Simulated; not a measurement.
# AlBrH3N: harmonic frequencies at the relaxed geometry, by script

At which frequencies does AlBrH3N vibrate? Aim: harmonic frequencies at the relaxed geometry, for AlBrH3N, run from a script. SMILES: [NH2][AlH][Br].

Computed with an electronic-structure code, driven from Python. Level of theory: Hartree-Fock/def2-SVP.

### Step 1. The system

Bond lengths: N1–Al2 1.863 Å, Al2–Br3 2.354 Å, N1–H4 1.087 Å, N1–H5 1.044 Å, Al2–H6 1.611 Å. Angles: N1–Al2–Br3 118.0°, N1–Al2–H6 121.1°, Br3–Al2–H6 120.9°, Al2–N1–H4 105.0°, Al2–N1–H5 111.1°, H4–N1–H5 102.2°.

No structure file is read: the coordinates are typed or built in the script.

### Step 2. Script

Contents of freq_albrh3n.py:

```python
'''Vibrations of AlBrH3N.'''

import argparse
import warnings

import dft as az
import numpy as np

parser = argparse.ArgumentParser(description='Vibrations of AlBrH3N.')
parser.add_argument('--basis-set', default='def2-SVP', help='basis')
parser.add_argument('--xc', required=True, help='exchange-correlation functional')
args = parser.parse_args()

GEOMETRY = '''
N    -0.82760    0.07670   -0.80390
Al    0.32150   -0.15110    0.64450
Br    1.47560   -2.19430    0.83030
H    -1.16360    1.10860   -0.73690
H    -0.30180    0.07330   -1.70610
H     0.53800    1.02280    1.72590
'''

warnings.simplefilter('ignore', az.DeckWarning)

molecule = az.Crystal.molecule()
for line in GEOMETRY.strip().splitlines():
    symbol, *xyz = line.split()
    molecule = molecule.atom(symbol, [float(v) for v in xyz])

calc = molecule.calculation().basis(gaussian=args.basis_set).functional(args.xc)
symbols = [site.symbol for site in molecule.cartesian_sites]
start = np.array([site.position_ang for site in molecule.cartesian_sites], dtype=float)
report = calc.relax(force_tolerance=0.003).run(threads=1).report
end = np.array(report['positions_ang'])

print('bond        before    after (A)')
for i, j in [(0, 1), (0, 3), (0, 4), (1, 2), (1, 5)]:
    d0, d1 = (np.linalg.norm(xyz[i] - xyz[j]) for xyz in (start, end))
    print(f'{symbols[i]}{i}-{symbols[j]}{j}'.ljust(10), f'{d0:8.4f} {d1:8.4f}')

# frequencies need a stationary point, so they are taken at the relaxed geometry
minimum = az.Crystal.molecule()
for symbol, xyz in zip(symbols, end):
    minimum = minimum.atom(symbol, xyz.tolist())
vibrating = (
    minimum.calculation()
    .basis(gaussian=args.basis_set)
    .functional(args.xc)
    .phonons(temperatures=(298.15, 498.15, 100))
)
vib = vibrating.run(threads=1).report['vibrations']
sums = vib['harmonic_sums']
modes = [m['omega_inv_cm'] for m in sums['modes_at_gamma'] if m['rigid_motion'] == 'no']
for number, w in enumerate(modes, start=1):
    print(f'mode {number:2d} {w:9.1f} 1/cm {w / 8065.544 * 1000:8.2f} meV')
print('imaginary modes:', sum(w < 0 for w in modes), ' zero-point energy:', round(sums['zero_point_energy_ev'], 4), 'eV')
print('T (K)   F_vib (eV)   S_vib (meV/K)   C_vib (meV/K)')
for row in zip(sums['temperatures_k'], sums['vibrational_free_energy_ev'], vib['entropy_ev_per_k'], vib['heat_capacity_ev_per_k']):
    print(f'{row[0]:6.1f} {row[1]:11.4f} {1000 * row[2]:13.4f} {1000 * row[3]:15.4f}')

# all hydrogen replaced by deuterium
heavier = vibrating.phonons(masses={'H': 2.014102}).run(threads=1).report['vibrations']['harmonic_sums']
print('deuterated (1/cm):', ' '.join(f'{m["omega_inv_cm"]:.0f}' for m in heavier['modes_at_gamma'] if m['rigid_motion'] == 'no'))
print('zero-point energy falls by', round(sums['zero_point_energy_ev'] - heavier['zero_point_energy_ev'], 4), 'eV')
```

### Step 3. The input behind the calls

The engine receives this input (first run):

```yaml
crystal:
  periodic: [false, false, false]
  atoms:
    - { symbol: "N", position_ang: [-0.8276, 0.0767, -0.8039] }
    - { symbol: Al, position_ang: [0.3215, -0.1511, 0.6445] }
    - { symbol: Br, position_ang: [1.4756, -2.1943, 0.8303] }
    - { symbol: H, position_ang: [-1.1636, 1.1086, -0.7369] }
    - { symbol: H, position_ang: [-0.3018, 0.0733, -1.7061] }
    - { symbol: H, position_ang: [0.538, 1.0228, 1.7259] }
basis:
  gaussian:
    orbitals: def2-SVP
hamiltonian:
  xc: hf
relax:
  f_tol: 0.003
```

### Step 4. Running it

Launch:

```bash
python freq_albrh3n.py --xc hf
```

The log of the run:

```text
bond        before    after (A)
N0-Al1       1.8628   1.7570
N0-H3        1.0873   1.0025
N0-H4        1.0442   1.0023
Al1-Br2      2.3540   2.2711
Al1-H5       1.6107   1.5641
mode  1     177.5 1/cm    22.01 meV
mode  2     365.2 1/cm    45.27 meV
mode  3     407.4 1/cm    50.51 meV
mode  4     523.8 1/cm    64.94 meV
mode  5     537.5 1/cm    66.65 meV
mode  6     620.9 1/cm    76.98 meV
mode  7     790.4 1/cm    98.00 meV
mode  8     880.1 1/cm   109.12 meV
mode  9    1666.1 1/cm   206.57 meV
mode 10    2083.1 1/cm   258.27 meV
mode 11    3790.4 1/cm   469.95 meV
mode 12    3878.2 1/cm   480.84 meV
imaginary modes: 0  zero-point energy: 0.9746 eV
T (K)   F_vib (eV)   S_vib (meV/K)   C_vib (meV/K)
 298.1      0.9452        0.2754          0.4104
 398.1      0.9109        0.4089          0.5109
 498.1      0.8638        0.5314          0.5813
deuterated (1/cm): 161 266 392 394 421 454 619 829 1248 1501 2745 2859
zero-point energy falls by 0.2376 eV
```

Wall time 59 s (1 thread of Intel Xeon 6975P-C (Granite Rapids), shared host); peak memory 0.24 GiB.

### Step 5. Inputs of later runs

The engine's inputs for the other runs:

Run 2, against run 1:

```diff
@@ -4,6 +4,6 @@
-    - { symbol: "N", position_ang: [-0.8276, 0.0767, -0.8039] }
-    - { symbol: Al, position_ang: [0.3215, -0.1511, 0.6445] }
-    - { symbol: Br, position_ang: [1.4756, -2.1943, 0.8303] }
-    - { symbol: H, position_ang: [-1.1636, 1.1086, -0.7369] }
-    - { symbol: H, position_ang: [-0.3018, 0.0733, -1.7061] }
-    - { symbol: H, position_ang: [0.538, 1.0228, 1.7259] }
+    - { symbol: "N", position_ang: [-0.5440878067605407, 0.3140034642917608, -0.7878723966191064] }
+    - { symbol: Al, position_ang: [0.36562053091728586, -0.08568247762617581, 0.6611982950660537] }
+    - { symbol: Br, position_ang: [1.4896810042277644, -2.05863483429258, 0.7027946122943881] }
+    - { symbol: H, position_ang: [-1.0743352786332918, 1.1554394084315611, -0.9133292572496984] }
+    - { symbol: H, position_ang: [-0.6116080163360998, -0.2586455740131966, -1.6076648649696434] }
+    - { symbol: H, position_ang: [0.41682956658488224, 0.8695200132086307, 1.8986736114780063] }
@@ -15,2 +15,5 @@
-relax:
-  f_tol: 0.003
+phonons:
+  temperatures:
+    t_min: 298.15
+    t_max: 498.15
+    t_step: 100.0
```

Run 3, against run 1:

```diff
@@ -4,6 +4,6 @@
-    - { symbol: "N", position_ang: [-0.8276, 0.0767, -0.8039] }
-    - { symbol: Al, position_ang: [0.3215, -0.1511, 0.6445] }
-    - { symbol: Br, position_ang: [1.4756, -2.1943, 0.8303] }
-    - { symbol: H, position_ang: [-1.1636, 1.1086, -0.7369] }
-    - { symbol: H, position_ang: [-0.3018, 0.0733, -1.7061] }
-    - { symbol: H, position_ang: [0.538, 1.0228, 1.7259] }
+    - { symbol: "N", position_ang: [-0.5440878067605407, 0.3140034642917608, -0.7878723966191064] }
+    - { symbol: Al, position_ang: [0.36562053091728586, -0.08568247762617581, 0.6611982950660537] }
+    - { symbol: Br, position_ang: [1.4896810042277644, -2.05863483429258, 0.7027946122943881] }
+    - { symbol: H, position_ang: [-1.0743352786332918, 1.1554394084315611, -0.9133292572496984] }
+    - { symbol: H, position_ang: [-0.6116080163360998, -0.2586455740131966, -1.6076648649696434] }
+    - { symbol: H, position_ang: [0.41682956658488224, 0.8695200132086307, 1.8986736114780063] }
@@ -15,2 +15,7 @@
-relax:
-  f_tol: 0.003
+phonons:
+  temperatures:
+    t_min: 298.15
+    t_max: 498.15
+    t_step: 100.0
+  masses:
+    - { species: H, mass: 2.014102 }
```

Lines on the test bed's own set-up are left out of the output.

A comment line of the script is reworded here; the code is as run.

### Step 6. Run by run

From the records of these 3 runs:

| run | kind of run | energy from run 2 (eV) | SCF cycles in all | CPU time (s) |
| --- | --- | --- | --- | --- |
| 1 | relaxation | 0.0000 | 71 | 8.5 |
| 2 | phonons | 0.0000 | 228 | 25 |
| 3 | phonons | 0.0000 | 228 | 25 |

### Step 7. The relaxation of run 1, step by step

Step by step:

```
step  energy from step 1 (eV)  largest force component (eV/Å)
   1                   0.0000                          3.2139
   2                  -0.3406                          1.7921
   3                  -0.4713                          1.1934
   4                  -0.6400                          0.9572
   5                  -0.6682                          0.2889
   6                  -0.6718                          0.0819
   7                  -0.6722                          0.0105
   8                  -0.6722                          0.0009
```

Step 1 is the start.

Before: Bond lengths: N1–Al2 1.863 Å, Al2–Br3 2.354 Å, N1–H4 1.087 Å, N1–H5 1.044 Å, Al2–H6 1.611 Å. Angles: N1–Al2–Br3 118.0°, N1–Al2–H6 121.1°, Br3–Al2–H6 120.9°, Al2–N1–H4 105.0°, Al2–N1–H5 111.1°, H4–N1–H5 102.2°.

After: Bond lengths: N1–Al2 1.757 Å, Al2–Br3 2.271 Å, N1–H4 1.002 Å, N1–H5 1.002 Å, Al2–H6 1.564 Å. Angles: N1–Al2–Br3 118.0°, N1–Al2–H6 122.0°, Br3–Al2–H6 120.0°, Al2–N1–H4 124.6°, Al2–N1–H5 125.4°, H4–N1–H5 110.0°.

### Step 8. Vibrations

Frequencies (cm⁻¹; negative: imaginary): 178, 365, 407, 524, 538, 621, 790, 880, 1666, 2083, 3790, 3878.

### Step 9. Summary of results

| quantity | value |
| --- | --- |
| runs compared | 3 |
| highest frequency | 3878 cm⁻¹ |
| imaginary modes | 0 |
| zero-point energy | 0.975 eV |

What this shows: Run 1: After 7 moves the largest shift is 0.465 Å, of atom 5 (H). All frequencies are real, so the geometry is a minimum. The values are harmonic; measured fundamentals also hold anharmonic shifts, mostly downward for stretches. The frequencies are harmonic and unscaled, in a modest basis. The result belongs to the one conformer reached from this start, and soft torsions count as harmonic oscillators.
